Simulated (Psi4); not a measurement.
# SiHBr (SMILES [SiH]Br): MP2/def2-TZVP

What is the vertical ionisation energy of SiHBr at MP2/def2-TZVP? 

Program for the calculation: Psi4 1.11.

### 1 The molecule

SiHBr: 3 atoms, total charge 0, spin state singlet. As SMILES, `[SiH]Br`. The shape is that of a PBE0-D4/def2-TZVP optimisation.

Bond lengths: Si1–Br2 2.245 Å, Si1–H3 1.527 Å. Angles: Br2–Si1–H3 94.0°.

### 2 The energy at MP2/def2-TZVP

brhsi.xyz

```xyz
3
BrHSi
Si    -0.624700     0.521900    -0.296100
Br     1.340900     0.401500     0.781400
H     -0.727100    -0.988300    -0.498600
```

run_ase.py

```python
import numpy as np
from ase.calculators.psi4 import Psi4
from ase.io import read

a = read('brhsi.xyz')
calc = Psi4(atoms=a, method='mp2', basis='def2-TZVP', memory='1600MB', num_threads=1, charge=0, multiplicity=1, label='calc')
calc.psi4.set_options({'puream': True, 'e_convergence': 1e-09, 'd_convergence': 1e-08, 'scf_type': 'pk', 'num_frozen_docc': 14, 'mp2_type': 'conv'})
a.calc = calc

print(f'energy: {a.get_potential_energy():.6f} eV')
```

On the command line:

```sh
python run_ase.py
```

calc.dat:

```text
[...]
  Running in c1 symmetry.
[...]
  Nuclear repulsion =  126.973584171130398
[...]
  Multiplicity = 1
[...]
  Nalpha       = 25
  Nbeta        = 25
[...]
    Number of basis functions: 91
[...]
   @RHF iter   1: -2861.71023252331543   -1.96308e+00   1.33188e-02 ADIIS/DIIS
[...]
   @RHF iter  11: -2861.93171642075049   -4.09273e-12   4.74881e-09 DIIS
[...]
    Orbital Energies [Eh]
    ---------------------
    Doubly Occupied:
       1A   -490.016190     2A    -68.839921     3A    -65.159174
       4A    -58.513772     5A    -58.513465     6A    -58.513058
       7A     -9.832872     8A     -7.442598     9A     -7.440364
      10A     -7.438633    11A     -6.184038    12A     -4.285655
      13A     -4.285339    14A     -4.284090    15A     -3.184436
      16A     -3.183593    17A     -3.181467    18A     -3.178808
      19A     -3.178538    20A     -1.014309    21A     -0.662946
      22A     -0.489958    23A     -0.435235    24A     -0.433847
      25A     -0.346008
[...]
  @RHF Final Energy: -2861.93171642075049
   => Energetics <=
    Nuclear Repulsion Energy =            126.9735841711303976
    One-Electron Energy =               -4237.7339764131338598
    Two-Electron Energy =                1248.8286758212525456
    Total Energy =                      -2861.9317164207504902
[...]
 Multipole Moments:
 ------------------------------------------------------------------------------------
     Multipole            Electronic (a.u.)      Nuclear  (a.u.)        Total (a.u.)
 ------------------------------------------------------------------------------------
 L = 1.  Multiply by 2.5417464519 to convert [e a0] to [Debye]
 Dipole X            :          5.4671277           -5.9314074           -0.4642797
 Dipole Y            :          1.0613987           -1.1640941           -0.1026954
 Dipole Z            :          3.1317286           -3.3988936           -0.2671650
 Magnitude           :                                                    0.5454165
[...]
	SCS-MP2 Total Energy (a.u.)        : -2862.28928684110952
	SOS-MP2 Total Energy (a.u.)        : -2862.25585400660430
	SCSN-MP2 Total Energy (a.u.)       : -2862.10824178693929
[...]
	SOS-PI-MP2 Total Energy (a.u.)     : -2862.30987693758016
[...]
	MP2 Total Energy (a.u.)            : -2862.30212957914500
[...]
```

Standard output:

```text
energy: -77887.208166 eV
```

It took 4.8 s on 1 thread of Intel Xeon Platinum 8488C (Sapphire Rapids), shared host; peak memory 0.49 GiB.

### 3 The doublet cation at the same level

calc.py

```python
import psi4

psi4.set_memory(1600000000)
psi4.set_num_threads(1)
psi4.core.set_output_file('output.dat', False)

m = psi4.geometry("""
1 2
Si    -0.624700     0.521900    -0.296100
Br     1.340900     0.401500     0.781400
H     -0.727100    -0.988300    -0.498600
symmetry c1
no_reorient
no_com
""")

options = {'basis': 'def2-TZVP', 'reference': 'uhf', 'puream': True, 'e_convergence': 1e-09, 'd_convergence': 1e-08, 'scf_type': 'pk', 'num_frozen_docc': 14, 'mp2_type': 'conv', 'maxiter': 200}
psi4.set_options(options)

e, wfn = psi4.energy('mp2', return_wfn=True)
print(f'total energy {e:.8f} hartree = {e * 27.211386:.5f} eV')
```

On the command line:

```sh
python calc.py
```

output.dat:

```text
[...]
  Running in c1 symmetry.
[...]
  Nuclear repulsion =  126.973584171130412
[...]
  Multiplicity = 2
[...]
  Nalpha       = 25
  Nbeta        = 24
[...]
    Number of basis functions: 91
[...]
   @UHF iter   1: -2861.34618539677967   -1.59903e+00   1.33877e-02 DIIS/ADIIS
[...]
   @UHF iter  18: -2861.61732427505103   -6.36646e-12   6.22580e-09 DIIS
[...]
   @S^2 Observed:                7.776369947E-01
[...]
    Orbital Energies [Eh]
    ---------------------
    Alpha Occupied:
       1A   -490.261189     2A    -69.156430     3A    -65.402441
       4A    -58.758387     5A    -58.756302     6A    -58.756121
       7A    -10.075656     8A     -7.687964     9A     -7.680841
      10A     -7.680340    11A     -6.496750    12A     -4.603693
      13A     -4.597736    14A     -4.594704    15A     -3.428277
      16A     -3.426251    17A     -3.425271    18A     -3.418984
      19A     -3.418942    20A     -1.252357    21A     -0.944777
      22A     -0.753682    23A     -0.690387    24A     -0.657184
      25A     -0.639033
    Alpha Virtual:
[...]
  @UHF Final Energy: -2861.61732427505103
   => Energetics <=
    Nuclear Repulsion Energy =            126.9735841711304118
    One-Electron Energy =               -4224.9412211415001366
    Two-Electron Energy =                1236.3503126953182800
    Total Energy =                      -2861.6173242750510326
  UHF NO Occupations:
  HONO-2 :   23  A 1.9946458
  HONO-1 :   24  A 1.9920091
[...]
 Multipole Moments:
 ------------------------------------------------------------------------------------
     Multipole            Electronic (a.u.)      Nuclear  (a.u.)        Total (a.u.)
 ------------------------------------------------------------------------------------
 L = 1.  Multiply by 2.5417464519 to convert [e a0] to [Debye]
 Dipole X            :        -71.5979051           70.7864950           -0.8114101
 Dipole Y            :        -37.6451849           38.4952330            0.8500480
 Dipole Z            :        -43.2744094           42.9062317           -0.3681777
 Magnitude           :                                                    1.2314718
[...]
	SCS-MP2 Total Energy (a.u.)        : -2861.94708172893843
	SOS-MP2 Total Energy (a.u.)        : -2861.91474567720297
	SCSN-MP2 Total Energy (a.u.)       : -2861.78805862821355
[...]
	SOS-PI-MP2 Total Energy (a.u.)     : -2861.96431591089504
[...]
	MP2 Total Energy (a.u.)            : -2861.96218359871682
[...]
```

Standard output:

```text
total energy -2861.96218360 hartree = -77877.95770 eV
```

Wall time 5.7 s (1 thread of Intel Xeon Platinum 8488C (Sapphire Rapids), shared host); peak memory 0.47 GiB.

### 4 Outcome

At MP2/def2-TZVP, 14 core orbitals frozen:

| quantity | value |
| --- | --- |
| singlet SiHBr: total energy | -2862.30213 Eh |
| singlet SiHBr: HOMO energy (Hartree–Fock orbitals) | -9.42 eV |
| singlet SiHBr: LUMO energy (Hartree–Fock orbitals) | 0.07 eV |
| singlet SiHBr: HOMO–LUMO gap (Hartree–Fock orbitals) | 9.49 eV |
| singlet SiHBr: correlation energy (14 core orbitals frozen) | -370.4 mEh |
| doublet cation: total energy | -2861.96218 Eh |
| doublet cation: HOMO energy (Hartree–Fock orbitals) (highest over α and β) | -17.39 eV |
| doublet cation: LUMO energy (Hartree–Fock orbitals) (lowest over α and β) | -7.72 eV |
| doublet cation: correlation energy (14 core orbitals frozen) | -344.9 mEh |
| doublet cation: ⟨S²⟩ of the reference determinant | 0.778 |
| vertical ionisation energy (to the doublet cation) | 9.250 eV |

**Reading.** The vertical ionisation energy comes to 9.25 eV (893 kJ/mol).
